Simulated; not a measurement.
**Alloy of InP and GaP (16 of 64 In sites exchanged), 128 atoms**

Wanted: the relaxed alloy cell and its gap (PBEsol).

Program: an electronic-structure code, PAW, plane waves. These are calculated values, not measurements.

1 further run of the same task is left out (it didn't finish).

**1. Starting point**

128 atoms (16 Ga, 48 In, 64 P); a = 16.315 Å, b = 16.315 Å, c = 16.315 Å, α = 60.00°, β = 60.00°, γ = 60.00°. All atoms were shaken off their sites by about 0.02 Å along each axis.

The runs, in order: (2) PBEsol cell relaxation at the single k point (½, ½, ½), on 1 × NVIDIA GB200 with 8 threads of Arm Neoverse-V2.

**2. PBEsol relaxation of the cell and the positions**

The input, in.yaml:

```yaml
crystal:
  lattice:
    - [0.000000, 11.536259, 11.536259]
    - [11.536259, 0.000000, 11.536259]
    - [11.536259, 11.536259, 0.000000]
  atoms:
    - { symbol: Ga, position: [0.000957, 0.000344, 0.001414] }
    - { symbol: Ga, position: [0.501334, 0.499945, 0.998253] }
    - { symbol: Ga, position: [0.748397, 0.250622, 0.749409] }
    - { symbol: Ga, position: [0.249252, 0.750245, 0.750271] }
    - { symbol: Ga, position: [0.750907, 0.252136, 0.999646] }
    - { symbol: Ga, position: [0.251845, 0.749773, 0.996731] }
    - { symbol: Ga, position: [0.001640, 0.998679, 0.749311] }
    - { symbol: Ga, position: [0.500467, 0.502392, 0.749337] }
    - { symbol: Ga, position: [0.500555, 0.252574, 0.998981] }
    - { symbol: Ga, position: [0.003989, 0.749129, 0.999011] }
    - { symbol: Ga, position: [0.249601, 0.997480, 0.750032] }
    - { symbol: Ga, position: [0.498628, 0.751985, 0.498955] }
    - { symbol: Ga, position: [0.747620, 0.499848, 0.749977] }
    - { symbol: Ga, position: [0.750114, 0.999938, 0.999054] }
    - { symbol: Ga, position: [0.000589, 0.250438, 0.751665] }
    - { symbol: Ga, position: [0.500365, 0.751128, 0.749883] }
    - { symbol: In, position: [0.500146, 0.000128, 0.999999] }
    - { symbol: In, position: [0.003405, 0.496752, 0.000664] }
    - { symbol: In, position: [0.999322, 0.998839, 0.501711] }
    - { symbol: In, position: [0.248684, 0.253203, 0.249420] }
    - { symbol: In, position: [0.499623, 0.000128, 0.500633] }
    - { symbol: In, position: [0.750334, 0.253180, 0.246127] }
    - { symbol: In, position: [0.998079, 0.500097, 0.499914] }
    - { symbol: In, position: [0.249435, 0.749765, 0.250875] }
    - { symbol: In, position: [0.247075, 0.251428, 0.751839] }
    - { symbol: In, position: [0.501225, 0.499786, 0.499594] }
    - { symbol: In, position: [0.752288, 0.751638, 0.246999] }
    - { symbol: In, position: [0.749051, 0.751409, 0.750742] }
    - { symbol: In, position: [0.998587, 0.998365, 0.253856] }
    - { symbol: In, position: [0.249963, 0.247514, 0.999736] }
    - { symbol: In, position: [0.497006, 0.003574, 0.250871] }
    - { symbol: In, position: [0.995689, 0.501554, 0.251140] }
    - { symbol: In, position: [0.250935, 0.249765, 0.499305] }
    - { symbol: In, position: [0.501924, 0.498683, 0.250354] }
    - { symbol: In, position: [0.752788, 0.748886, 0.000698] }
    - { symbol: In, position: [0.498814, 0.999676, 0.750490] }
    - { symbol: In, position: [0.748385, 0.251452, 0.499686] }
    - { symbol: In, position: [0.998833, 0.500836, 0.748454] }
    - { symbol: In, position: [0.251709, 0.749414, 0.501431] }
    - { symbol: In, position: [0.751440, 0.751210, 0.499633] }
    - { symbol: In, position: [0.999761, 0.246667, 0.001084] }
    - { symbol: In, position: [0.250297, 0.999505, 0.248291] }
    - { symbol: In, position: [0.752709, 0.999408, 0.248975] }
    - { symbol: In, position: [0.999831, 0.248718, 0.498506] }
    - { symbol: In, position: [0.249513, 0.500317, 0.249225] }
    - { symbol: In, position: [0.497371, 0.752788, 0.999527] }
    - { symbol: In, position: [0.502443, 0.249442, 0.499829] }
    - { symbol: In, position: [0.749150, 0.502906, 0.248785] }
    - { symbol: In, position: [0.748309, 0.001305, 0.747673] }
    - { symbol: In, position: [0.999168, 0.748942, 0.501355] }
    - { symbol: In, position: [0.247334, 0.504769, 0.749230] }
    - { symbol: In, position: [0.249634, 0.002079, 0.998288] }
    - { symbol: In, position: [0.000597, 0.246684, 0.250445] }
    - { symbol: In, position: [0.250307, 0.498893, 0.998398] }
    - { symbol: In, position: [0.248789, 0.999523, 0.500094] }
    - { symbol: In, position: [0.496206, 0.249999, 0.251834] }
    - { symbol: In, position: [0.750221, 0.499935, 0.001123] }
    - { symbol: In, position: [0.749881, 0.001449, 0.500226] }
    - { symbol: In, position: [0.998538, 0.751774, 0.250131] }
    - { symbol: In, position: [0.248735, 0.500674, 0.500379] }
    - { symbol: In, position: [0.499264, 0.753249, 0.247595] }
    - { symbol: In, position: [0.500831, 0.249850, 0.748584] }
    - { symbol: In, position: [0.750551, 0.498930, 0.500475] }
    - { symbol: In, position: [0.000626, 0.749885, 0.748534] }
    - { symbol: P, position: [0.063608, 0.061764, 0.061458] }
    - { symbol: P, position: [0.562273, 0.061442, 0.062574] }
    - { symbol: P, position: [0.062341, 0.562831, 0.063641] }
    - { symbol: P, position: [0.061247, 0.062990, 0.562736] }
    - { symbol: P, position: [0.312145, 0.310648, 0.313450] }
    - { symbol: P, position: [0.563156, 0.563367, 0.063131] }
    - { symbol: P, position: [0.565677, 0.060274, 0.562140] }
    - { symbol: P, position: [0.815365, 0.311244, 0.312102] }
    - { symbol: P, position: [0.063846, 0.562841, 0.563193] }
    - { symbol: P, position: [0.314238, 0.811783, 0.311550] }
    - { symbol: P, position: [0.310580, 0.314092, 0.811672] }
    - { symbol: P, position: [0.562750, 0.562027, 0.563889] }
    - { symbol: P, position: [0.813569, 0.816972, 0.310020] }
    - { symbol: P, position: [0.814496, 0.311659, 0.812863] }
    - { symbol: P, position: [0.314721, 0.812053, 0.813145] }
    - { symbol: P, position: [0.811246, 0.811823, 0.812305] }
    - { symbol: P, position: [0.060561, 0.060317, 0.315504] }
    - { symbol: P, position: [0.315177, 0.311833, 0.060582] }
    - { symbol: P, position: [0.561477, 0.065072, 0.310728] }
    - { symbol: P, position: [0.812348, 0.313756, 0.060542] }
    - { symbol: P, position: [0.064974, 0.561380, 0.310508] }
    - { symbol: P, position: [0.313843, 0.815121, 0.062008] }
    - { symbol: P, position: [0.060820, 0.064019, 0.812690] }
    - { symbol: P, position: [0.316077, 0.312340, 0.562180] }
    - { symbol: P, position: [0.561592, 0.565778, 0.309634] }
    - { symbol: P, position: [0.812608, 0.813259, 0.061635] }
    - { symbol: P, position: [0.562344, 0.061417, 0.813758] }
    - { symbol: P, position: [0.811053, 0.315640, 0.559950] }
    - { symbol: P, position: [0.063452, 0.561399, 0.812794] }
    - { symbol: P, position: [0.311114, 0.811777, 0.563564] }
    - { symbol: P, position: [0.563093, 0.563814, 0.811108] }
    - { symbol: P, position: [0.812735, 0.811114, 0.561464] }
    - { symbol: P, position: [0.064177, 0.313067, 0.061252] }
    - { symbol: P, position: [0.312711, 0.063073, 0.312127] }
    - { symbol: P, position: [0.559849, 0.310738, 0.066067] }
    - { symbol: P, position: [0.814107, 0.059988, 0.312137] }
    - { symbol: P, position: [0.061238, 0.813133, 0.061784] }
    - { symbol: P, position: [0.060724, 0.312755, 0.562962] }
    - { symbol: P, position: [0.312300, 0.562348, 0.311492] }
    - { symbol: P, position: [0.561586, 0.811998, 0.063999] }
    - { symbol: P, position: [0.311590, 0.063613, 0.812267] }
    - { symbol: P, position: [0.563622, 0.313643, 0.563915] }
    - { symbol: P, position: [0.814480, 0.561719, 0.311204] }
    - { symbol: P, position: [0.812789, 0.063666, 0.811128] }
    - { symbol: P, position: [0.064628, 0.811059, 0.562158] }
    - { symbol: P, position: [0.312654, 0.564175, 0.810361] }
    - { symbol: P, position: [0.564340, 0.813661, 0.561845] }
    - { symbol: P, position: [0.811852, 0.563397, 0.812996] }
    - { symbol: P, position: [0.311366, 0.064849, 0.061133] }
    - { symbol: P, position: [0.809088, 0.065319, 0.059628] }
    - { symbol: P, position: [0.061867, 0.313176, 0.312828] }
    - { symbol: P, position: [0.310268, 0.563597, 0.062954] }
    - { symbol: P, position: [0.311358, 0.063866, 0.561517] }
    - { symbol: P, position: [0.559908, 0.314373, 0.311084] }
    - { symbol: P, position: [0.813868, 0.562981, 0.060466] }
    - { symbol: P, position: [0.813844, 0.061291, 0.560899] }
    - { symbol: P, position: [0.061914, 0.813501, 0.312299] }
    - { symbol: P, position: [0.060688, 0.312515, 0.812797] }
    - { symbol: P, position: [0.310745, 0.563063, 0.562792] }
    - { symbol: P, position: [0.563924, 0.810697, 0.312756] }
    - { symbol: P, position: [0.562624, 0.313292, 0.813335] }
    - { symbol: P, position: [0.813469, 0.563364, 0.559928] }
    - { symbol: P, position: [0.062721, 0.812110, 0.812958] }
    - { symbol: P, position: [0.563140, 0.811771, 0.812312] }
kpoints:
  mp_grid: { grid: [1, 1, 1], shift: [0.5, 0.5, 0.5] }
hamiltonian:
  xc: pbesol
scf:
  occupations: { method: fermi_dirac, width: 0.01 }
relax:
  f_tol: 0.03
  max_steps: 80
  escape_saddle: false
  adjacent_minimum: "off"
  cell: { fix: [shape] }
output:
  forces: true
  eigenvalues: true
  populations: true
```

Command:

```console
$ dft run in.yaml --threads 8 --pin off --max-ram 118750MiB --runs-dir r --events-out ev --progress --plain --backend cuda --devices 0, --max-vram 170GiB
```

Only the run's report was kept, not its log:

```tsv
item	value
plane waves	60039
k points	1
bands	704
electrons	1152
SCF iterations of the last step	5
free energy (eV)	-372503.7329
E at zero smearing (eV)	-372503.7329
Fermi energy (eV)	7.419
largest force (eV/Å)	0.005 on atom 54
pressure (GPa)	0.00
```

It took 9.6 s on 1 × NVIDIA GB200 with 8 threads of Arm Neoverse-V2, shared host; peak host memory 2.7 GiB.

Recorded steps of the relaxation (solves on a freshly chosen basis count as rows, and their energies jump a little):

```tsv
accepted step	energy change (eV)	largest force component (eV/Å)	SCF cycles	pressure (GPa)
1	0.000	1.632	10	0.81
2	-4.168	0.266	7	-0.52
3	-4.407	0.065	7	0.03
4	-4.414	0.032	7	0.01
5	-4.415	0.005	6	0.00
6	-4.416	0.005	5	0.00
```

Largest shifts, less the median shift:

```tsv
atom	shift (Å)	dx	dy	dz
P86	0.242	-0.137	-0.133	-0.147
P66	0.238	0.003	0.030	0.236
P99	0.231	-0.118	-0.107	0.167
P111	0.226	0.010	0.000	-0.226
P70	0.224	-0.138	-0.130	-0.119
P92	0.219	0.118	0.144	-0.117
P90	0.213	0.031	-0.002	0.211
P116	0.211	-0.034	0.002	0.208
```

|  | before | after | change |
| --- | --- | --- | --- |
| a (Å) | 16.315 | 16.322 | +0.04 % |
| b (Å) | 16.315 | 16.322 | +0.04 % |
| c (Å) | 16.315 | 16.322 | +0.04 % |
| volume (Å³/atom) | 23.989 | 24.020 | +0.13 % |

Bonds in the relaxed cell, counted within a distance cut:

```tsv
pair	count	mean (Å)	spread (Å)	least	most
Ga–P	64	2.411	0.025	2.367	2.455
In–P	192	2.530	0.018	2.502	2.585
```

Spacing of the frontier levels at the single k point (½, ½, ½): 1.24 eV (6.798 to 8.035 eV).

**3. Summary of results**

| level | time | top filled to lowest empty (eV) |
| --- | --- | --- |
| PBEsol, relaxation | 9.6 s (GPU) | 1.24 |

| quantity | value |
| --- | --- |
| relaxation | 6 recorded steps, 4.42 eV gained |
| largest shift | 0.24 Å (P86) |
| relaxed cell | a = 16.322 Å, b = 16.322 Å, c = 16.322 Å, α = 60.00°, β = 60.00°, γ = 60.00° |
| mean bonds | Ga–P 2.411, In–P 2.530 Å |

**In words.** The relaxation lowers the energy by 4.42 eV; the largest shift is 0.24 Å (P86), while the volume changes by +0.1 %. The mean lengths of the listed bonds run from Ga–P 2.41 Å to In–P 2.53 Å. With one k point the spacing samples only the states that fold onto it, so it can exceed the gap over the zone.
